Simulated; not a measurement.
# EuBe2: from a guess to a relaxed structure

The task: take a trial cell of EuBe2 to zero force and stress.

Method: DFT PBE, scalar-relativistic, plane waves, PAW.

### 1 Starting point

Symmetry: P-3m1, No. 164, trigonal system. The conventional cell has a = 3.613 Å, b = 3.613 Å, c = 4.880 Å, α = 90.00°, β = 90.00°, γ = 120.00°. Around Eu (site symmetry -3m) lie 6 Be at 2.86 Å. Be (site symmetry 3m) has 3 Be at 2.30 Å as nearest neighbours.

As a file:

```cif
data_structure
_symmetry_space_group_name_H-M 'P-3m1'
_symmetry_Int_Tables_number 164
_cell_length_a 3.6128
_cell_length_b 3.6128
_cell_length_c 4.8797
_cell_angle_alpha 90.000
_cell_angle_beta 90.000
_cell_angle_gamma 120.000
_cell_volume 55.16
loop_
_atom_site_label
_atom_site_type_symbol
_atom_site_symmetry_multiplicity
_atom_site_Wyckoff_symbol
_atom_site_fract_x
_atom_site_fract_y
_atom_site_fract_z
_atom_site_occupancy
Eu1 Eu 1 a 0.00000 0.00000 0.00000 1
Be1 Be 2 d 0.33333 0.66667 0.40000 1
```

A structure generator made this guess: species swapped into a database cell of CaSi2 (P-3m1, No. 164), with Eu on the Ca sites and Be on the Si sites. Its size is a rough estimate.

### 2 A first look at the guess

File input.yaml:

```yaml
crystal:
  lattice:
    - [3.61284364, 0.0, 0.0]
    - [-1.80642182, 3.12881437, 0.0]
    - [0.0, 0.0, 4.87968356]
  atoms:
    - { symbol: Eu, position: [0.0, 0.0, 0.0], spin: 7.0 }
    - { symbol: Be, position: [0.33333333, 0.66666667, 0.40000001] }
    - { symbol: Be, position: [0.66666667, 0.33333333, 0.59999999] }
basis:
  ecutwfc: 420
kpoints:
  mp_grid: { grid: [6, 6, 4] }
hamiltonian:
  xc: pbe
scf:
  occupations: { method: gaussian, width: 0.1 }
  lower_state_search: "off"
output:
  forces: true
  stress: true
  eigenvalues: true
  populations: true
magnetization:
  spin_polarized: true
```

Started as:

```sh
> dft run input.yaml --threads 1 --pin off --max-ram 2560MiB --backend cpu --events-out ev --progress --plain --runs-dir out
```

Log (excerpt; [...] marks lines left out):

```text
Warning: RAYON_NUM_THREADS=1 ignored (pool sized by the plan → 1); use --threads N
Eu: projections on atomic orbitals take those of the free atom [Kr 4d10] 4f7 5s2 5p6 5d0 6s2, of charge +0.00 (hamiltonian.pseudopotentials.projection_atoms); the dataset's partial waves leave at most 1.0e-3 of an orbital's norm unspanned inside its sphere
[...]
Pseudopotentials: kind: paw
Pseudopotential: Eu, paw, valence charge 17, recommended cutoff 420 eV (normal), Eu.paw
Pseudopotential: Be, paw, valence charge 2, recommended cutoff 420 eV (normal), Be.paw
Functional definition: PBE
[...]
Crystal: 3 atoms, lattice volume = 55.160 Å³
Basis set: ecut = 420 eV, 1061 PW (Γ), exchange–correlation on 50×50×72 points (8 copies of the dense FFT grid, shifted against one another)
Bands: 18, of which v1, the nominal top of the filled ones, is band 11 counted from 1 (10 counted from 0)
Symmetry: 12 space group operations
Space group: P-3m1 (ITA 164), of the structure as read, at distance tolerance 3.8e-5 Å
Magnetic group: BNS 164.85 (UNI 1315), of the structure as read, at distance tolerance 3.8e-5 Å
k-points: 24 of 144
[...]
Starting moments: Σ|m| = 7 μB on 1 of 3 sites
[...]
SCF iter   1: F=—  HF=-8947.783718 eV  |F-HF|=—  |Δ(HF+E_count)|=         —  Δρ=2.47e-1 (↑2.47e-1 ↓2.07e-1)  dr2=9.18e-1  dr2_m=2.60e1  M=7.795 μB ∫|m|=7.795 μB  β_m=1.00  ethr=3.10e-3  ⟨swp⟩=6.0  Hψ=4567  notcnv=0
[...]
SCF iter  17: F=-8950.137040 eV  HF=-8950.137039 eV  |F-HF|=2.25e-7  |Δ(HF+E_count)|=   4.63e-6  Δρ=1.27e-5 (↑1.10e-5 ↓1.27e-5)  dr2=2.18e-8  dr2_m=6.63e-8  M=7.233 μB ∫|m|=7.241 μB  ethr=4.76e-10  ⟨swp⟩=7.9  Hψ=4862  notcnv=0
[...]
SCF converged after 17 iterations
Magnetization: 7.2333 μB (14.1166 up, 6.8834 down)
Absolute magnetization: 7.2428 μB (∫|ρ↑−ρ↓|, with the PAW one-centre terms)
Spin contamination: 0.0627 ħ² per cell (⟨S²⟩ above its minimum at these occupations)
Per-site moments (μB) at R_I (Å): [(6.63528979198028, 1.1783854926211355), (0.03603763798090726, 0.9499447798305566), (0.036037637980907325, 0.9499447798305566)]
Free energy (F): -8950.137040 eV
[...]
E sigma→0 (E₀):  -8950.123904 eV
Entropy (-TS):   -0.026272 eV (-8.757 meV/atom)
Fermi energy:    8.660109 eV
[...]
--- Forces (eV/Å), atoms counted from 1 ---
  atom   1  Eu     0.00000000     0.00000000     0.00000000
  atom   2  Be     0.00000000     0.00000000     1.57331661
  atom   3  Be    -0.00000000    -0.00000000    -1.57331661
[...]
--- Stress (GPa, compression-positive) ---
        2.419465       0.000000       0.000000
        0.000000       2.419465      -0.000000
       -0.000000      -0.000000      -1.890287
  P = ⅓ Tr σ = 0.9829 GPa (9.829 kbar)
--- Band table (eV; the first three rows and the last of 48) ---
  k-point 0 ↑: bands = ["-32.4106", "-11.1450", "-10.8117", "-10.8117", "2.0579", "7.1407", "7.7063", "8.1089", "8.2202", "8.2202", "8.3046", "8.3046", "8.3434", "8.9415", "10.0688", "10.0688", "13.2724", "13.2724"]
[...]
--- Löwdin populations: 3 sites ---
  site symbol       q [e]    m [muB]
     0     Eu     18.1402     7.1665
     1     Be      0.9929    -0.0118
     2     Be      0.9929    -0.0118
  spilling = 0.041618 (of n_electrons = 21.000000)
```

Wall time 5 s (1 thread of Arm Neoverse V2, shared host); peak memory 0.32 GiB.

By site:

```csv
atom,moment in the atom's sphere (μB),Löwdin electrons
Eu1,6.64,18.14
Be2,0.04,0.99
Be3,0.04,0.99
```

The Löwdin counts miss 0.87 of the 21 electrons, which the atomic orbitals do not span, so they are no charges.

The probe gives pressure 1.0 GPa, largest force 1.57 eV/Å, gap on this mesh none (metal). A cheap, loose relaxation comes first.

### 3 Coarse relaxation

input.yaml: that of step 2 with these lines changed.

```diff
@@ -25 +25,6 @@
   spin_polarized: true
+relax:
+  adjacent_minimum: "off"
+  f_tol: 0.04
+  max_steps: 70
+  cell: { stress_tol: 0.4 }
```

Started as:

```sh
> dft run input.yaml --threads 1 --pin off --max-ram 2560MiB --backend cpu --events-out ev --progress --plain --runs-dir out
```

Log:

```text
Warning: RAYON_NUM_THREADS=1 ignored (pool sized by the plan → 1); use --threads N
Eu: projections on atomic orbitals take those of the free atom [Kr 4d10] 4f7 5s2 5p6 5d0 6s2, of charge +0.00 (hamiltonian.pseudopotentials.projection_atoms); the dataset's partial waves leave at most 1.0e-3 of an orbital's norm unspanned inside its sphere
Engine: dft, aarch64-unknown-linux-gnu
[... 4 set-up lines as earlier in the session ...]
  parameter kappa = 0.804
  parameter beta = 0.06672455060314922
  exchange = pbe_x(kappa = kappa, mu = beta*pi^2/3)
  correlation = pbe_c(beta = beta)
Crystal: 3 atoms, lattice volume = 55.160 Å³
Basis set: ecut = 420 eV, 1061 PW (Γ), exchange–correlation on 50×50×72 points (8 copies of the dense FFT grid, shifted against one another)
Bands: 18, of which v1, the nominal top of the filled ones, is band 11 counted from 1 (10 counted from 0)
[... 2 set-up lines as earlier in the session ...]
Magnetic group: BNS 164.85 (UNI 1315), of the structure as read, at distance tolerance 3.8e-5 Å
k-points: 24 of 144
Non-local potential: Eu, projectors of the file, l = 0: 3, l = 1: 2, l = 2: 2, l = 3: 3
Non-local potential: Be, projectors of the file, l = 0: 2, l = 1: 2, l = 2: 1
PAW form: soft (Blöchl's): semilocal exchange-correlation on the pseudo side does not see the compensation charge
PAW one-centre angular grid: Eu, 590 points (default); XC on 64 Gauss nodes
PAW one-centre angular grid: Be, 110 points (default); XC on 64 Gauss nodes
Initial density: superposition of atomic densities (chi_scale 0.1, normalization cell)
Starting moments: Σ|m| = 7 μB on 1 of 3 sites
Initial wavefunctions: pseudopotential atomic-orbital guess
Functional: x = pbe(κ = 0.804, μ = 0.2195149727645171), c = pbe(β = 0.06672455060314922)
SCF iter   1: F=—  HF=-8947.783718 eV  |F-HF|=—  |Δ(HF+E_count)|=         —  Δρ=2.47e-1 (↑2.47e-1 ↓2.07e-1)  dr2=9.18e-1  dr2_m=2.60e1  M=7.795 μB ∫|m|=7.795 μB  β_m=1.00  ethr=3.10e-3  ⟨swp⟩=6.0  Hψ=4567  notcnv=0
preconditioner: auto → none  [metal: Δε(μ)=0.063 eV  Ē_g=9.357 eV  σ=0.100 eV  W_gap=0.32  n_scr=8 (ndim 8)  ℏωp=21.8 eV  f_vac=0.000  D(μ)=2.08/eV (n_scr^D=22)  sad-step TF]
SCF iter   2: F=—  HF=-8940.255806 eV  |F-HF|=—  |Δ(HF+E_count)|=    7.53e0  Δρ=4.00e-2 (↑4.00e-2 ↓2.41e-2)  dr2=2.23e0  dr2_m=8.84e-2  M=7.001 μB ∫|m|=7.011 μB  β_m=0.30  ethr=3.10e-3  ⟨swp⟩=3.0  Hψ=2511  notcnv=0  defer=39
SCF iter   3: F=—  HF=-8946.144829 eV  |F-HF|=—  |Δ(HF+E_count)|=    5.89e0  Δρ=5.23e-2 (↑5.23e-2 ↓1.18e-2)  dr2=9.19e-1  dr2_m=4.99e-1  M=7.699 μB ∫|m|=7.699 μB  β_m=1.00  ethr=3.10e-3  ⟨swp⟩=2.4  Hψ=1616  notcnv=0  defer=40
SCF iter   4: F=—  HF=-8947.490687 eV  |F-HF|=—  |Δ(HF+E_count)|=    1.35e0  Δρ=3.14e-2 (↑3.14e-2 ↓4.67e-3)  dr2=3.93e-1  dr2_m=1.48e-1  M=7.176 μB ∫|m|=7.178 μB  β_m=0.30  ethr=3.10e-3  ⟨swp⟩=2.6  Hψ=1759  notcnv=0  defer=41
SCF iter   5: F=—  HF=-8948.867021 eV  |F-HF|=—  |Δ(HF+E_count)|=    1.38e0  Δρ=2.35e-2 (↑2.35e-2 ↓3.92e-3)  dr2=3.60e-1  dr2_m=5.95e-2  M=7.587 μB ∫|m|=7.587 μB  β_m=1.00  ethr=1.87e-3  ⟨swp⟩=2.2  Hψ=1637  notcnv=0  defer=39
SCF iter   6: F=—  HF=-8949.568928 eV  |F-HF|=—  |Δ(HF+E_count)|=   7.02e-1  Δρ=1.59e-2 (↑1.59e-2 ↓4.20e-3)  dr2=1.98e-1  dr2_m=2.19e-2  M=7.543 μB ∫|m|=7.543 μB  β_m=1.00  ethr=1.72e-3  ⟨swp⟩=2.2  Hψ=1390  notcnv=0  defer=39
SCF iter   7: F=—  HF=-8949.901802 eV  |F-HF|=—  |Δ(HF+E_count)|=   3.33e-1  Δρ=2.72e-3 (↑1.36e-3 ↓2.72e-3)  dr2=2.08e-3  dr2_m=1.77e-3  M=7.391 μB ∫|m|=7.391 μB  β_m=0.30  ethr=9.41e-4  ⟨swp⟩=2.5  Hψ=1256  notcnv=0  defer=40
SCF iter   8: F=—  HF=-8950.022890 eV  |F-HF|=—  |Δ(HF+E_count)|=   1.21e-1  Δρ=2.36e-3 (↑2.01e-3 ↓2.36e-3)  dr2=8.67e-5  dr2_m=2.39e-3  M=7.367 μB ∫|m|=7.367 μB  β_m=0.30  ethr=9.91e-6  ⟨swp⟩=2.1  Hψ=1642  notcnv=0  defer=39
Mixer restart at iter 8: flushing history
spin-set hold released at iteration 8 (site moments contracting): the magnetisation degrees of freedom join the quasi-Newton model from the next iteration; the mixer history was flushed
SCF iter   9: F=—  HF=-8950.079368 eV  |F-HF|=—  |Δ(HF+E_count)|=   5.65e-2  Δρ=2.27e-3 (↑2.27e-3 ↓2.05e-3)  dr2=1.98e-4  dr2_m=2.32e-3  M=7.346 μB ∫|m|=7.346 μB  β_m=0.62  ethr=4.13e-7  ⟨swp⟩=2.8  Hψ=1839  notcnv=0  defer=39
SCF iter  10: F=—  HF=-8950.148260 eV  |F-HF|=—  |Δ(HF+E_count)|=   6.89e-2  Δρ=1.53e-2 (↑1.53e-2 ↓2.07e-3)  dr2=1.77e-1  dr2_m=2.71e-2  M=7.484 μB ∫|m|=7.484 μB  β_m=0.36  ethr=4.13e-7  ⟨swp⟩=3.4  Hψ=2045  notcnv=0  defer=39  recentre
SCF iter  11: F=—  HF=-8950.137174 eV  |F-HF|=—  |Δ(HF+E_count)|=   1.11e-2  Δρ=5.62e-3 (↑5.62e-3 ↓1.11e-3)  dr2=1.45e-2  dr2_m=5.10e-3  M=7.260 μB ∫|m|=7.262 μB  β_m=0.34  ethr=4.13e-7  ⟨swp⟩=3.6  Hψ=2321  notcnv=0  defer=39
SCF iter  12: F=—  HF=-8950.136783 eV  |F-HF|=—  |Δ(HF+E_count)|=   3.91e-4  Δρ=2.61e-3 (↑2.61e-3 ↓7.40e-4)  dr2=3.24e-3  dr2_m=1.24e-3  M=7.276 μB ∫|m|=7.279 μB  β_m=0.43  ethr=4.13e-7  ⟨swp⟩=2.1  Hψ=1362  notcnv=0  defer=39
SCF iter  13: F=—  HF=-8950.136859 eV  |F-HF|=—  |Δ(HF+E_count)|=   7.60e-5  Δρ=9.71e-4 (↑9.71e-4 ↓3.21e-4)  dr2=3.60e-4  dr2_m=1.75e-4  M=7.277 μB ∫|m|=7.279 μB  β_m=0.46  ethr=4.13e-7  ⟨swp⟩=2.0  Hψ=1241  notcnv=0  defer=39
SCF iter  14: F=—  HF=-8950.136920 eV  |F-HF|=—  |Δ(HF+E_count)|=   6.06e-5  Δρ=2.55e-4 (↑2.55e-4 ↓1.95e-4)  dr2=2.65e-5  dr2_m=2.15e-5  M=7.271 μB ∫|m|=7.274 μB  β_m=0.73  ethr=4.13e-7  ⟨swp⟩=2.2  Hψ=1228  notcnv=0  defer=39
SCF iter  15: F=—  HF=-8950.137017 eV  |F-HF|=—  |Δ(HF+E_count)|=   9.71e-5  Δρ=2.39e-4 (↑2.39e-4 ↓5.54e-5)  dr2=2.59e-5  dr2_m=9.62e-6  M=7.252 μB ∫|m|=7.258 μB  β_m=0.87  ethr=1.26e-7  ⟨swp⟩=2.0  Hψ=1230  notcnv=0  defer=39
SCF iter  16: F=—  HF=-8950.137035 eV  |F-HF|=—  |Δ(HF+E_count)|=   1.79e-5  Δρ=7.42e-5 (↑7.42e-5 ↓2.84e-5)  dr2=2.22e-6  dr2_m=1.08e-6  M=7.240 μB ∫|m|=7.247 μB  β_m=0.84  ethr=1.23e-7  ⟨swp⟩=2.0  Hψ=972  notcnv=0  defer=39
SCF iter  17: F=-8950.137040 eV  HF=-8950.137039 eV  |F-HF|=2.25e-7  |Δ(HF+E_count)|=   4.63e-6  Δρ=1.27e-5 (↑1.10e-5 ↓1.27e-5)  dr2=2.18e-8  dr2_m=6.63e-8  M=7.233 μB ∫|m|=7.241 μB  ethr=4.76e-10  ⟨swp⟩=7.9  Hψ=4862  notcnv=0
SCF 1 converged in 17 iterations: F = -8950.137040 eV  dr2 = 2.18e-8
relax step   1: F+E_penalty+E_count = -8950.13703953 eV  Δ(F+E_penalty+E_count) = +0.000e0 eV  max|allowed force component| = 1.573e0 eV/Å  Δτ_max = 0.0000 Å  P = +0.983 GPa  Ω = 55.160 Å³  (17 SCF iters, dr2 threshold 1.00e-7 eV, accepted)
[... from here on, the SCF cycles and remarks between the steps are left out ...]
relax step   2: F+E_penalty+E_count = -8950.63994845 eV  Δ(F+E_penalty+E_count) = -5.029e-1 eV  max|allowed force component| = 8.213e-1 eV/Å  Δτ_max = 0.1949 Å  P = -0.662 GPa  Ω = 56.658 Å³  energy of the carried Pulay correction = -4.460e-4 eV  (12 SCF iters, dr2 threshold 3.00e-7 eV, accepted)
relax step   3: F+E_penalty+E_count = -8950.93717497 eV  Δ(F+E_penalty+E_count) = -2.972e-1 eV  max|allowed force component| = 4.134e-1 eV/Å  Δτ_max = 0.1596 Å  P = -0.130 GPa  Ω = 55.893 Å³  energy of the carried Pulay correction = -2.199e-4 eV  (13 SCF iters, dr2 threshold 3.00e-7 eV, accepted)
relax step   4: F+E_penalty+E_count = -8951.07228598 eV  Δ(F+E_penalty+E_count) = -1.351e-1 eV  max|allowed force component| = 3.792e-2 eV/Å  Δτ_max = 0.1235 Å  P = +0.576 GPa  Ω = 55.205 Å³  energy of the carried Pulay correction = -1.372e-5 eV  (14 SCF iters, dr2 threshold 3.00e-7 eV, accepted)
relax step   5: F+E_penalty+E_count = -8951.10151251 eV  Δ(F+E_penalty+E_count) = -2.923e-2 eV  max|allowed force component| = 1.676e-1 eV/Å  Δτ_max = 0.0537 Å  P = -1.115 GPa  Ω = 56.776 Å³  energy of the carried Pulay correction = -4.808e-4 eV  (12 SCF iters, dr2 threshold 3.00e-7 eV, accepted)
relax step   6: F+E_penalty+E_count = -8951.11256652 eV  Δ(F+E_penalty+E_count) = -1.105e-2 eV  max|allowed force component| = 8.890e-2 eV/Å  Δτ_max = 0.0202 Å  P = +0.298 GPa  Ω = 55.076 Å³  energy of the carried Pulay correction = +2.522e-5 eV  (12 SCF iters, dr2 threshold 3.00e-7 eV, accepted)
relax step   7: F+E_penalty+E_count = -8951.11478312 eV  Δ(F+E_penalty+E_count) = -2.217e-3 eV  max|allowed force component| = 3.345e-3 eV/Å  Δτ_max = 0.0227 Å  P = +0.027 GPa  Ω = 55.354 Å³  energy of the carried Pulay correction = -5.860e-5 eV  (8 SCF iters, dr2 threshold 3.00e-7 eV, accepted)
relax step   8: F+E_penalty+E_count = -8951.11666103 eV  Δ(F+E_penalty+E_count) = -1.878e-3 eV  max|allowed force component| = 3.459e-3 eV/Å  Δτ_max = 0.0000 Å  P = +0.075 GPa  Ω = 55.354 Å³  stress off target by 1.76e-1 GPa  SCF on the basis re-selected at this cell (its energy is not comparable with the rows above)  (8 SCF iters)
basis re-selected at this cell: Δ(F+E_penalty+E_count) = -1.878e-3 eV, ΔP = +0.048 GPa vs the last step (what re-selecting the basis moved, of the pressure what is left beyond the Pulay correction that the steps carried, after the strain that the cell walked since its last selection, with what the two solves' SCF thresholds leave and, on support functions, any second-order correction that the steps lacked; it is no measure of the basis error at this ecutwfc). The dense FFT grid was sized anew with the basis: this SCF ran on 27×27×27 points, the steps before it on 25×25×36, so part of this shift can come from that change (see relax.cell in the input reference). This SCF's stress stands 1.76e-1 GPa from its target on what of the cell is left free (relax.cell.stress_tol is 4.00e-1 GPa) and its largest allowed force component is 3.46e-3 eV/Å (relax.f_tol is 4.00e-2 eV/Å): within both
SCF converged after 8 iterations
Magnetization: 7.3547 μB (14.1774 up, 6.8226 down)
Absolute magnetization: 7.3578 μB (∫|ρ↑−ρ↓|, with the PAW one-centre terms)
Spin contamination: 0.0416 ħ² per cell (⟨S²⟩ above its minimum at these occupations)
Per-site moments (μB) at R_I (Å): [(6.676081122312592, 1.2606937712968944), (0.05180555900658227, 0.9490494322624575), (0.05180555900658238, 0.9490494322624575)]
Free energy (F): -8951.116661 eV
Harris-Foulkes:  -8951.116661 eV  (|F-HF|=7.28e-12)
Internal energy: -8951.095908 eV  (E = F + TS)
E sigma→0 (E₀):  -8951.106285 eV
Entropy (-TS):   -0.020753 eV (-6.918 meV/atom)
Fermi energy:    8.598847 eV
--- Per-component energies (eV) ---
  E_band       = -26.786946
  E_kinetic    = 393.563999
  E_local      = -2180.791086  (includes V_loc(G=0)·N_el)
  E_nonlocal   = 468.727185
  E_hartree    = 875.708739
  E_xc         = -217.541004
  E_vxc        = -245.359411  (∫ρ·V_xc dr)
  E_paw        = -6499.347739  (= ΣΔE_a)
  E_vpaw       = -214.345494  (= ΣTr[D̂ρ^β])
  E_aug_tail   = -0.000001  (compensation charges beyond the density's cutoff)
  E_ewald      = -1791.416002
  E_smearing   = -0.020753  (= −TS)
  E_closure    = 0.000000  (closes the sum)
  Σ components = -8951.116661   (vs F -8951.116661, Δ=0.00e0)
--- Forces (eV/Å), atoms counted from 1 ---
  atom   1  Eu     0.00000000     0.00000000     0.00000000
  atom   2  Be    -0.00000000     0.00000000    -0.00345918
  atom   3  Be    -0.00000000    -0.00000000     0.00345918
  max |Σ_I F_I| component: 1.85e-17 eV/Å
--- Stress (GPa, compression-positive) ---
        0.176435       0.000000      -0.000000
       -0.000000       0.176435       0.000000
       -0.000000       0.000000      -0.127200
  P = ⅓ Tr σ = 0.0752 GPa (0.752 kbar)
--- Band table (eV; the first three rows and the last of 48) ---
  k-point 0 ↑: bands = ["-32.4075", "-11.0094", "-10.9955", "-10.9955", "2.0135", "8.0442", "8.0959", "8.2306", "8.2306", "8.2445", "8.2445", "8.3131", "8.7328", "8.7410", "8.7410", "9.9867", "13.2584", "13.2584"]
  k-point 1 ↑: bands = ["-32.4038", "-11.1174", "-10.9860", "-10.9860", "2.6958", "6.7876", "8.0957", "8.1205", "8.1205", "8.2459", "8.2701", "8.2701", "8.3134", "9.3815", "9.3815", "11.4025", "11.4025", "11.5900"]
  k-point 2 ↑: bands = ["-32.4000", "-11.2219", "-10.9764", "-10.9764", "4.0926", "4.8976", "8.0667", "8.0667", "8.0954", "8.2122", "8.3136", "8.3245", "8.3245", "10.5608", "10.5608", "10.9348", "10.9348", "10.9604"]
  k-point 23 ↓: bands = ["-29.3547", "-8.9363", "-8.9363", "-8.9226", "5.5744", "5.5744", "8.1573", "9.1139", "9.1139", "12.5178", "12.8028", "12.8028", "12.8565", "12.9276", "12.9276", "12.9610", "14.5839", "15.7750"]
--- Relaxed structure (7 steps of the walk, 7 accepted, 1 SCFs on fresh bases) ---
  F+E_penalty+E_count = -8951.11666103 eV   max|allowed force component| = 3.459e-3 eV/Å   (the final SCF, on the basis selected at the relaxed cell)
  cell:  # Å, volume = 55.3541 Å³
    - [3.984973304963783, 4.087292484485481e-34, -1.9291974733781903e-17]
    - [-1.9924866524818916, 3.4510881155014688, 9.645987366890956e-18]
    - [-2.605668591308878e-17, 4.937668542483815e-33, 4.025020364619664]
  atoms:
    - { symbol: Eu, position: [5.427327965420128e-34, 2.3253969339745478e-34, 2.369994494720619e-19] }
    - { symbol: Be, position: [0.33333333333333326, 0.6666666666666665, 0.5001857779071514] }
    - { symbol: Be, position: [0.6666666666666666, 0.33333333333333326, 0.49981422209284854] }
--- Löwdin populations: 3 sites ---
  site symbol       q [e]    m [muB]
     0     Eu     18.0998     7.1850
     1     Be      0.9764    -0.0046
     2     Be      0.9764    -0.0046
  spilling = 0.045119 (of n_electrons = 21.000000)
```

It took 32 s on 1 thread of Arm Neoverse V2, shared host; peak memory 0.34 GiB.

The steps of the relaxation:

| step | E - E(step 1) (eV/cell) | largest force component (eV/Å) | pressure (GPa) | volume (Å³) |
| --- | --- | --- | --- | --- |
| 1 | 0.0000 | 1.5733 | 0.98 | 55.16 |
| 2 | -0.5029 | 0.8213 | -0.66 | 56.66 |
| 3 | -0.8001 | 0.4134 | -0.13 | 55.89 |
| 4 | -0.9352 | 0.0379 | 0.58 | 55.21 |
| 5 | -0.9645 | 0.1676 | -1.12 | 56.78 |
| 6 | -0.9755 | 0.0889 | 0.30 | 55.08 |
| 7 | -0.9777 | 0.0033 | 0.03 | 55.35 |
| 8 | -0.9796 | 0.0035 | 0.08 | 55.35 |

Step 1 is the start. Step 8 repeats the geometry before it on a plane-wave basis chosen anew for that cell, so its energy need not be comparable with the rows above.

|  | before | after | change |
| --- | --- | --- | --- |
| a (Å) | 3.613 | 3.985 | +10.3 % |
| b (Å) | 3.613 | 3.985 | +10.3 % |
| c (Å) | 4.880 | 4.025 | -17.5 % |
| volume (Å³/atom) | 18.39 | 18.45 | +0.4 % |
| shortest distance (Å) | 2.303 | 2.301 | -0.1 % |
| space group (0.01 Å) | P-3m1 | P6/mmm | changed |

The run keeps the 12 symmetry operations of the start, so it could not have lowered the symmetry.

Site by site:

```csv
atom,moment in the atom's sphere (μB),Löwdin electrons
Eu1,6.68,18.10
Be2,0.05,0.98
Be3,0.05,0.98
```

The Löwdin counts miss 0.95 of the 21 electrons, which the atomic orbitals do not span, so they are no charges.

(Continued in part 2 of 2.)
